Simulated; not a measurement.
# FeAs (Westerveldite): the cost of one run

Method: DFT PBE, scalar-relativistic, plane waves, PAW.

### 1 Starting point

The structure is orthorhombic, space group Pnma (No. 62). The conventional cell has a = 5.422 Å, b = 3.285 Å, c = 6.000 Å, α = 90.00°, β = 90.00°, γ = 90.00°. Fe (site symmetry m) has 6 As at 2.32 to 2.50 Å as nearest neighbours. As (site symmetry m) is surrounded by 6 Fe at 2.32 to 2.50 Å.

As a file:

```cif
data_structure
_symmetry_space_group_name_H-M 'P 1'
_symmetry_Int_Tables_number 1
_cell_length_a 5.4224
_cell_length_b 3.2852
_cell_length_c 6.0003
_cell_angle_alpha 90.000
_cell_angle_beta 90.000
_cell_angle_gamma 90.000
_cell_volume 106.89
loop_
_atom_site_label
_atom_site_type_symbol
_atom_site_fract_x
_atom_site_fract_y
_atom_site_fract_z
_atom_site_occupancy
Fe1 Fe 0.00035 0.75000 0.19967 1
Fe2 Fe 0.99965 0.25000 0.80033 1
Fe3 Fe 0.49965 0.25000 0.69967 1
Fe4 Fe 0.50035 0.75000 0.30033 1
As1 As 0.80089 0.75000 0.57476 1
As2 As 0.19911 0.25000 0.42524 1
As3 As 0.69911 0.25000 0.07476 1
As4 As 0.30089 0.75000 0.92524 1
```

An earlier run at PBE left this cell at 13.361 Å³/atom and 0.01 GPa (6×10×6 mesh).

### 2 Antiferromagnetic, in the cell as typed

Input file input.yaml:

```yaml
crystal:
  lattice:
    - [5.422350862, 0.0, 0.0]
    - [0.0, 3.2851702244, 0.0]
    - [0.0, 0.0, 6.0003298087]
  atoms:
    - { symbol: Fe, position: [1.0003475086, 0.75, 0.1996703886], spin: 2.5 }
    - { symbol: Fe, position: [-0.0003475086, 0.25, 0.8003296114], spin: -2.5 }
    - { symbol: Fe, position: [0.4996524914, 0.25, 0.6996703886], spin: 2.5 }
    - { symbol: Fe, position: [0.5003475086, 0.75, 0.3003296114], spin: -2.5 }
    - { symbol: As, position: [0.8008917702, 0.75, 0.5747618799] }
    - { symbol: As, position: [0.1991082298, 0.25, 0.4252381201] }
    - { symbol: As, position: [0.6991082298, 0.25, 0.0747618799] }
    - { symbol: As, position: [0.3008917702, 0.75, 0.9252381201] }
basis:
  ecutwfc: 420
  ecutrho_ratio: 4
kpoints:
  mp_grid: { grid: [6, 10, 6] }
hamiltonian:
  xc: pbe
scf:
  occupations: { method: gaussian, width: 0.05 }
  lower_state_search: "off"
output:
  forces: true
  stress: true
  eigenvalues: true
  populations: true
magnetization:
  spin_polarized: true
```

The run is started by

```console
> dft run input.yaml --threads 4 --pin off --max-ram 10240MiB --backend cpu --events-out ev --progress --plain --runs-dir out
```

Q: Estimate wall time and peak memory on 4 threads of Arm Neoverse V2, shared host.

About 95 s, with a peak of 1.3 GiB.
